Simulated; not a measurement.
**Cs3RbIn6: a short molecular-dynamics run**

A trajectory of Cs3RbIn6, a defect cell with 10 atoms that was not relaxed first: 20 steps of 1 fs under a Langevin thermostat and barostat at 900 K and 0 GPa.

Method: DFT PBE, plane waves, PAW, scalar-relativistic, collinear spin.

## 1. The structure to begin with

The cell holds 10 atoms (Cs3In6Rb): a = 7.017 Å, b = 7.006 Å, c = 9.849 Å, α = 67.62°, β = 67.78°, γ = 86.62°.

Coordinates:

```xyz
10
Lattice="0.2069 7.0140 -0.0036 7.0025 0.2069 -0.0169 3.6249 3.6148 -8.4137" Properties=species:S:1:pos:R:3 pbc="T T T"
Cs    7.1376    3.6071   -4.2112
In    2.3320    6.9976   -0.1330
In    3.7338    8.5367   -8.3061
In    5.1106    7.0976   -0.1227
In    7.0479    2.2413   -0.0535
In    3.5697    3.5551   -6.0313
In    7.1757    7.2194   -2.2265
Cs    3.5867    3.6233   -1.9217
Cs    7.2780    7.1515   -6.5047
Rb    3.6296    7.0755   -4.1792
```

## 2. The run

Input file input.yaml:

```yaml
crystal:
  lattice:
    - [0.206924, 7.013984, -0.003604]
    - [7.002463, 0.206924, -0.016891]
    - [3.624875, 3.61476, -8.413704]
  atoms:
    - { symbol: Cs, position: [0.234916, 0.754091, 0.498901], spin: 1.0 }
    - { symbol: In, position: [0.981299, 0.296375, 0.01479], spin: 1.0 }
    - { symbol: In, position: [0.70844, 0.0014, 0.9869], spin: 1.0 }
    - { symbol: In, position: [0.98487, 0.694119, 0.012766], spin: 3.0 }
    - { symbol: In, position: [0.287989, 0.99578, 0.004236], spin: 1.0 }
    - { symbol: In, position: [0.133603, 0.134916, 0.71652], spin: 3.0 }
    - { symbol: In, position: [0.868531, 0.863172, 0.262523], spin: 3.0 }
    - { symbol: Cs, position: [0.388054, 0.382989, 0.227471], spin: 2.0 }
    - { symbol: Cs, position: [0.6036, 0.622089, 0.771595], spin: 1.0 }
    - { symbol: Rb, position: [0.74613, 0.239566, 0.495915], spin: 2.0 }
kpoints:
  mp_grid: { grid: [3, 3, 2] }
magnetization:
  spin_polarized: true
scf:
  occupations: { method: cold, width: 0.15 }
  algorithm: direct_min
  eigensolver: { kind: davidson }
hamiltonian:
  pseudopotentials: { kind: paw }
  xc: pbe
basis:
  ecutwfc: 420
md:
  timestep: 1.0
  n_steps: 20
  ensemble: npt_langevin
  temperature: 900.0
  initial_velocities: maxwell_boltzmann
  seed: 880973
  pressure: 0.0
```

The run is started by

```bash
> dft run input.yaml --threads 2 --pin off --max-ram 2560MiB --backend cpu --events-out ev --progress --plain --runs-dir out
```

The program printed, shortened:

```text
Warning: md: disabling space-group detection — thermal motion breaks the input geometry's symmetry, so no spatial operation reduces the k-mesh or symmetrises the density; time reversal is kept, so that k and −k are solved as one point where they differ and the mesh holds both, and exact [...]
Warning: md.ensemble: scf.convergence.dr2_threshold = 1e-7 eV (the SCF's general default) is looser than the 5e-8 eV advised for a trajectory that moves its cell on the stress, at its friction, temperature and timestep (5e-9 eV for each atom of the cell: 10). What an SCF threshold leaves [...]
Warning: RAYON_NUM_THREADS=2 ignored (pool sized by the plan → 2); use --threads N
[...]
Pseudopotentials: kind: paw
Pseudopotential: Cs, paw, valence charge 9, recommended cutoff 420 eV (normal), Cs.paw
Pseudopotential: In, paw, valence charge 13, recommended cutoff 420 eV (normal), In.paw
Pseudopotential: Rb, paw, valence charge 9, recommended cutoff 420 eV (normal), Rb.paw
Functional definition: PBE
[...]
Crystal: 10 atoms, lattice volume = 412.375 Å³
Basis set: ecut = 420 eV (smoothed over ±3.0 %; plane waves to 437.0 eV, density to 1747.9 eV), 8541 PW (Γ), exchange–correlation on 96×96×144 points (8 copies of the dense FFT grid, shifted against one another)
Bands: 80, of which v1, the nominal top of the filled ones, is band 57 counted from 1 (56 counted from 0)
Symmetry: 1 space group operations
k-points: 10 of 18 (time reversal used)
[...]
Starting moments: Σ|m| = 18 μB on 10 of 10 sites
[...]
SCF iter   1: F=—  HF=-53866.139711 eV  |F-HF|=—  |Δ(HF+E_count)|=         —  Δρ=7.92e-2 (↑7.92e-2 ↓6.37e-2)  dr2=1.49e1  dr2_m=1.88e1  M=1.200 μB ∫|m|=1.212 μB  β_m=0.30  ethr=1.31e-2  ⟨swp⟩=4.7  Hψ=9056  notcnv=0
[...]
spin=Collinear: Kerker preconditioning applied to the charge; magnetization (m = ρ↑ − ρ↓) channel mixes plain (no charge-response kernel on spin).
[...]
spin-set hold released at iteration 7 (site moments contracting): the magnetisation degrees of freedom join the quasi-Newton model from the next iteration; the mixer history was flushed
[...]
iteration 13: the input's own smearing fills from here on; a Gaussian of 0.15 eV has filled iterations ahead of it
[...]
WARN: the starting moments were not kept: the SCF closed with an absolute magnetisation of 9.8e-7 μB, where they sum to 18 μB in size (10 sites). That is at most 0.1 of that sum. Measured as dr2_m measures the in/out step, that magnetisation stands 1.2e-14 eV from none, at or under the [...]
md step     0: t =     0.00 fs  T =   810.0 K  F+E_penalty+E_count = -53868.19106694 eV  E_kin = 1.047006 eV  conserved = -53867.61109796 eV  P_inst = 0.8840 GPa  V = 412.3749 Å³  selection 1  (18 SCF iters)
[...]
md step     1: t =     1.00 fs  T =   792.3 K  F+E_penalty+E_count = -53868.19499509 eV  E_kin = 1.024095 eV  conserved = -53867.61109925 eV  P_inst = 0.8708 GPa  V = 412.3585 Å³  selection 1  (8 SCF iters)
[...]
SCF iter   1: F=—  HF=-53868.198582 eV  |F-HF|=—  |Δ(HF+E_count)|=         —  Δρ=5.31e-4 (↑5.15e-4 ↓5.31e-4)  dr2=1.15e-4  dr2_m=1.01e-3  M=0.000 μB ∫|m|=0.015 μB  β_m=0.30  ethr=1.30e-7  ⟨swp⟩=17.4  Hψ=10432  notcnv=2
```

## 3. The log goes on

The log, continued, shortened:

```text
[...]
spin=Collinear: Kerker preconditioning applied to the charge; magnetization (m = ρ↑ − ρ↓) channel mixes plain (no charge-response kernel on spin).
SCF iter   2: F=—  HF=-53868.198801 eV  |F-HF|=—  |Δ(HF+E_count)|=   2.19e-4  S|Δr|=    0.00e0  Δρ=3.81e-4 (↑3.68e-4 ↓3.81e-4)  dr2=7.15e-5  dr2_m=5.16e-4  M=0.000 μB ∫|m|=0.012 μB  β_m=0.65  ethr=1.01e-7  ⟨swp⟩=2.0  Hψ=2746  notcnv=0
[...]
md step     2: t =     2.00 fs  T =   877.8 K  F+E_penalty+E_count = -53868.19903571 eV  E_kin = 1.134585 eV  conserved = -53867.61110954 eV  P_inst = 0.8861 GPa  V = 412.4648 Å³  selection 1  (8 SCF iters)
[...]
md step     6: t =     6.00 fs  T =   912.1 K  F+E_penalty+E_count = -53868.21502922 eV  E_kin = 1.178924 eV  conserved = -53867.61110690 eV  P_inst = 0.8237 GPa  V = 413.3169 Å³  selection 1  (8 SCF iters)
[...]
Step filling:    the computed levels leave a gap of 0.1710 eV = 1.1 smearing widths at the electron count; against every level under it full and every level over it empty, smearing changes F+E_penalty+E_count by +3.872 meV and its σ→0 estimate by -0.490 meV
[...]
--- Forces (eV/Å), atoms counted from 1 ---
  atom   1  Cs     0.03112080     0.14388060     0.03172933
  atom   2  In    -0.70921177    -0.08864640     0.10924095
  atom   3  In     0.13641987     0.16133955     0.08783409
  atom   4  In     0.32388280     0.03652116     0.37384394
  atom   5  In     0.02954248     0.06470731     0.36300737
  atom   6  In    -0.01627418     0.05470368    -0.41527146
  atom   7  In     0.25255830    -0.22078576    -0.53702282
  atom   8  Cs    -0.04390577    -0.07014147     0.18118043
[...]
--- Stress (GPa, compression-positive) ---
        0.090475      -0.381395      -0.203095
       -0.381395      -0.023871       0.181822
       -0.203095       0.181822      -0.182523
  P = ⅓ Tr σ = -0.0386 GPa (-0.386 kbar)
--- Band table (eV; the first three rows and the last of 20) ---
[...]
```

## 4. More of the same log

The log, continued, shortened:

```text
[...]
--- MD trajectory: 20 steps, t = 0.0 → 20.0 fs ---
  final state: T = 1180.9 K   F+E_penalty+E_count = -53868.25864914 eV   E_kin = 1.526454 eV
  conserved energy: peak-to-peak 6.123e-5 eV (6.123e-6 eV/atom) at the most on one of 2 selections of grids, which stood over 15.0 fs
  cell: V = 424.3059 Å³ at the end; means of 21 rows, the approach among them: V = 416.1820 Å³, P_inst = 0.7052 GPa
  mean static stress (GPa): xx 0.4900  yy 0.3195  zz 0.2931  yz 0.2216  xz -0.0793  xy -0.5678
  the result is of one more SCF, on plane waves selected at the last cell: its energy does not rank with the rows'
```

Run time: 23 min. Hardware: 2 threads of Arm Neoverse V2, shared host; peak memory 1.7 GiB.

## 5. Frames and traces

The trajectory, step by step (energies from step 0); msd is the mean square displacement from the start, the centre of mass held:

```
time (fs)  T (K)  potential energy change (meV/atom)  conserved energy change (meV/atom)  volume (Å³/atom)  pressure (GPa)  msd Cs (Å²)  msd In (Å²)  msd Rb (Å²)
      0.0    810                                 0.0                                0.00             41.24             0.9        0.000        0.000        0.000
      1.0    792                                -0.4                                0.00             41.24             0.9        0.000        0.000        0.000
      2.0    878                                -0.8                                0.00             41.25             0.9        0.000        0.000        0.000
      3.0    833                                -1.2                                0.00             41.27             0.9        0.000        0.000        0.000
      4.0    860                                -1.6                                0.00             41.29             0.8        0.000        0.000        0.000
      5.0    830                                -2.0                                0.00             41.31             0.8        0.000        0.000        0.000
      6.0    912                                -2.4                                0.00             41.33             0.8        0.001        0.001        0.000
      7.0    954                                -2.8                                0.00             41.36             0.8        0.001        0.001        0.000
      8.0    963                                -3.3                                0.00             41.38             0.8        0.001        0.001        0.001
      9.0   1045                                -3.7                                0.00             41.42             0.8        0.002        0.001        0.001
     10.0   1068                                -4.2                                0.00             41.47             0.8        0.002        0.002        0.001
     11.0   1087                                -4.7                                0.00             41.54             0.8        0.003        0.002        0.002
     12.0   1154                                -5.2                                0.00             41.60             0.7        0.003        0.003        0.002
     13.0   1126                                -5.7                               -0.01             41.68             0.7        0.004        0.003        0.003
     14.0   1160                                -6.1                               -0.01             41.78             0.6        0.004        0.004        0.003
     15.0   1107                                -6.3                               -0.01             41.87             0.6        0.005        0.004        0.004
     16.0   1095                                -6.5                               -0.01             41.97             0.5        0.006        0.005        0.004
     17.0   1172                                -6.7                               -0.01             42.07             0.5        0.007        0.005        0.005
     18.0   1188                                -6.8                               -0.01             42.18             0.5        0.008        0.006        0.006
     19.0   1178                                -6.8                               -0.01             42.31             0.4        0.009        0.006        0.007
     20.0   1181                                -6.8                               -0.01             42.43             0.3        0.010        0.007        0.008
```

time (fs), T (K) and a bar:
```
      0.0        810 #
      1.0        792 
      2.0        878 ######
      3.0        833 ###
      4.0        860 #####
      5.0        830 ###
      6.0        912 #########
      7.0        954 ############
      8.0        963 #############
      9.0       1045 ###################
     10.0       1068 #####################
     11.0       1087 ######################
     12.0       1154 ###########################
     13.0       1126 #########################
     14.0       1160 ############################
     15.0       1107 ########################
     16.0       1095 #######################
     17.0       1172 #############################
     18.0       1188 ##############################
     19.0       1178 #############################
     20.0       1181 #############################
```

Pair distribution over the second half of the run:

```
r (Å)  g In–In  g Cs–In  g Cs–Cs
 0.68     0.00     0.00     0.00
 0.84     0.00     0.00     0.00
 1.00     0.00     0.00     0.00
 1.16     0.00     0.00     0.00
 1.32     0.00     0.00     0.00
 1.48     0.00     0.00     0.00
 1.64     0.00     0.00     0.00
 1.80     0.00     0.00     0.00
 1.96     0.00     0.00     0.00
 2.12     0.00     0.00     0.00
 2.28     0.00     0.00     0.00
 2.44     0.00     0.00     0.00
 2.60     0.00     0.00     0.00
 2.76     1.71     0.00     0.00
 2.92     8.94     0.00     0.00
 3.08     5.81     0.00     0.00
```

First peaks of g(r), and the mean number of second-named atoms round a first-named one up to the next minimum:

```
 pair  peak (Å)  height  minimum (Å)  neighbours
In–In      2.92     8.9            -           -
```

## 6. Positions and forces

Extended XYZ, with forces in eV/Å:

```xyz
10
Lattice="0.207 7.014 -0.004 7.003 0.207 -0.017 3.625 3.615 -8.414" Properties=species:S:1:pos:R:3:forces:R:3 pbc="T T T" time_fs=2.0 T=878 dE=-0.0080
Cs    7.127    3.605   -4.211   -0.100    0.103    0.008
In    2.335    6.998   -0.125   -0.656   -0.126    0.294
In    3.743    8.534   -8.311    0.429   -0.134    0.074
In    5.113    7.099   -0.133    0.195    0.359    0.265
In    7.047    2.235   -0.054   -0.083   -0.038    0.465
In    3.563    3.556   -6.030    0.087    0.159   -0.166
In    7.174    7.220   -2.233    0.090   -0.225   -0.954
Cs    3.589    3.627   -1.924    0.021   -0.053    0.067
Cs    7.283    7.157   -6.500   -0.086   -0.036   -0.040
Rb    3.632    7.077   -4.174    0.104   -0.009   -0.012
10
Lattice="0.207 7.018 -0.004 7.007 0.207 -0.017 3.627 3.617 -8.419" Properties=species:S:1:pos:R:3:forces:R:3 pbc="T T T" time_fs=5.0 T=830 dE=-0.0200
Cs    7.114    3.604   -4.217   -0.082    0.111    0.010
In    2.341    7.003   -0.111   -0.704   -0.126    0.261
In    3.757    8.535   -8.323    0.395   -0.092    0.081
In    5.116    7.103   -0.148    0.231    0.317    0.289
In    7.049    2.228   -0.051   -0.066   -0.014    0.456
In    3.555    3.558   -6.028    0.071    0.142   -0.204
In    7.172    7.227   -2.244    0.131   -0.229   -0.902
Cs    3.594    3.635   -1.928    0.010   -0.057    0.080
Cs    7.295    7.170   -6.499   -0.082   -0.045   -0.055
Rb    3.637    7.083   -4.170    0.096   -0.008   -0.016
10
Lattice="0.207 7.022 -0.004 7.011 0.207 -0.017 3.629 3.619 -8.424" Properties=species:S:1:pos:R:3:forces:R:3 pbc="T T T" time_fs=8.0 T=963 dE=-0.0325
Cs    7.100    3.602   -4.225   -0.063    0.120    0.012
In    2.345    7.008   -0.099   -0.730   -0.125    0.230
In    3.771    8.538   -8.333    0.357   -0.064    0.083
In    5.121    7.112   -0.162    0.247    0.267    0.310
In    7.050    2.220   -0.048   -0.045    0.025    0.444
In    3.546    3.560   -6.027    0.057    0.128   -0.234
In    7.172    7.233   -2.256    0.168   -0.232   -0.849
Cs    3.600    3.642   -1.934   -0.001   -0.058    0.096
Cs    7.308    7.183   -6.499   -0.078   -0.052   -0.070
Rb    3.644    7.092   -4.163    0.089   -0.009   -0.021
10
Lattice="0.207 7.027 -0.004 7.016 0.207 -0.017 3.632 3.622 -8.430" Properties=species:S:1:pos:R:3:forces:R:3 pbc="T T T" time_fs=10.0 T=1068 dE=-0.0424
Cs    7.090    3.602   -4.232   -0.048    0.126    0.014
In    2.348    7.012   -0.091   -0.736   -0.124    0.209
In    3.783    8.541   -8.343    0.327   -0.032    0.084
In    5.127    7.121   -0.172    0.252    0.229    0.322
In    7.054    2.215   -0.044   -0.031    0.045    0.433
In    3.541    3.564   -6.029    0.047    0.116   -0.255
In    7.175    7.239   -2.266    0.189   -0.234   -0.806
Cs    3.604    3.648   -1.940   -0.009   -0.059    0.106
Cs    7.319    7.192   -6.502   -0.074   -0.057   -0.079
Rb    3.649    7.100   -4.159    0.083   -0.010   -0.026
10
Lattice="0.208 7.035 -0.004 7.023 0.208 -0.017 3.636 3.625 -8.438" Properties=species:S:1:pos:R:3:forces:R:3 pbc="T T T" time_fs=12.0 T=1154 dE=-0.0520
Cs    7.082    3.603   -4.242   -0.031    0.131    0.016
In    2.351    7.018   -0.085   -0.742   -0.120    0.189
In    3.796    8.546   -8.354    0.293    0.008    0.082
In    5.134    7.132   -0.181    0.263    0.190    0.331
In    7.060    2.211   -0.040   -0.016    0.053    0.419
In    3.537    3.569   -6.032    0.036    0.104   -0.280
In    7.179    7.249   -2.276    0.206   -0.235   -0.755
Cs    3.610    3.657   -1.946   -0.016   -0.061    0.119
Cs    7.332    7.205   -6.507   -0.069   -0.062   -0.090
Rb    3.658    7.110   -4.155    0.076   -0.009   -0.031
10
Lattice="0.208 7.050 -0.004 7.038 0.208 -0.017 3.643 3.633 -8.457" Properties=species:S:1:pos:R:3:forces:R:3 pbc="T T T" time_fs=15.0 T=1107 dE=-0.0635
Cs    7.076    3.607   -4.261   -0.008    0.137    0.021
In    2.355    7.028   -0.074   -0.741   -0.112    0.157
In    3.817    8.559   -8.375    0.239    0.072    0.082
In    5.146    7.154   -0.194    0.285    0.131    0.348
In    7.075    2.207   -0.032    0.002    0.057    0.396
In    3.534    3.577   -6.038    0.018    0.087   -0.329
In    7.189    7.267   -2.293    0.229   -0.232   -0.667
Cs    3.621    3.672   -1.956   -0.027   -0.065    0.141
Cs    7.356    7.228   -6.515   -0.061   -0.070   -0.111
Rb    3.672    7.128   -4.150    0.063   -0.006   -0.038
10
Lattice="0.208 7.067 -0.004 7.056 0.208 -0.017 3.652 3.642 -8.478" Properties=species:S:1:pos:R:3:forces:R:3 pbc="T T T" time_fs=18.0 T=1188 dE=-0.0679
Cs    7.072    3.612   -4.281    0.016    0.142    0.027
In    2.358    7.037   -0.060   -0.729   -0.101    0.127
In    3.838    8.573   -8.398    0.180    0.131    0.085
In    5.157    7.180   -0.206    0.308    0.073    0.365
In    7.091    2.202   -0.026    0.020    0.062    0.375
In    3.534    3.587   -6.045   -0.002    0.067   -0.380
In    7.201    7.284   -2.308    0.248   -0.226   -0.589
Cs    3.633    3.687   -1.968   -0.037   -0.068    0.165
Cs    7.382    7.256   -6.525   -0.053   -0.079   -0.132
Rb    3.688    7.145   -4.147    0.050   -0.001   -0.044
10
Lattice="0.209 7.081 -0.004 7.069 0.209 -0.017 3.660 3.649 -8.494" Properties=species:S:1:pos:R:3:forces:R:3 pbc="T T T" time_fs=20.0 T=1181 dE=-0.0676
Cs    7.072    3.616   -4.297    0.031    0.144    0.032
In    2.359    7.045   -0.050   -0.709   -0.089    0.109
In    3.854    8.587   -8.416    0.136    0.161    0.088
In    5.166    7.199   -0.214    0.324    0.037    0.374
In    7.103    2.200   -0.024    0.030    0.065    0.363
In    3.536    3.597   -6.051   -0.016    0.055   -0.415
In    7.213    7.297   -2.317    0.253   -0.221   -0.537
Cs    3.642    3.699   -1.976   -0.044   -0.070    0.181
Cs    7.401    7.276   -6.532   -0.047   -0.085   -0.146
Rb    3.699    7.159   -4.144    0.043    0.003   -0.049
```

## 7. Results

```
                              quantity                             value
                                length                  20 steps of 1 fs
      temperature, first and last step                    810 and 1181 K
              temperature, second half  mean 1138 K, from 1068 to 1188 K
         potential energy, second half        -6 meV/atom from the start
largest change of the conserved energy                     0.01 meV/atom
           volume, first and last step           41.24 and 42.43 Å³/atom
 mean square displacement, second half   Cs 0.006, In 0.004, Rb 0.004 Å²
```

**Reading.** Against a set 900 K the second half averages 1138 K, going from 1068 to 1181 K over that half. The conserved energy strays from its start by at most 0.01 meV/atom, under 0.1 % of the mean kinetic energy, which is good for a step of 1 fs. The farthest move is 0.14 Å, and the typical spacing of atoms 3.0 Å: no atom has changed site so far. The volume changes by +2.9 % from first to last step, and is still moving at the end, so it is no equilibrium value. Settings off the usual here: magnetization, scf.algorithm, scf.eigensolver.kind. Averages from a run of 20 fs with 10 atoms are rough.
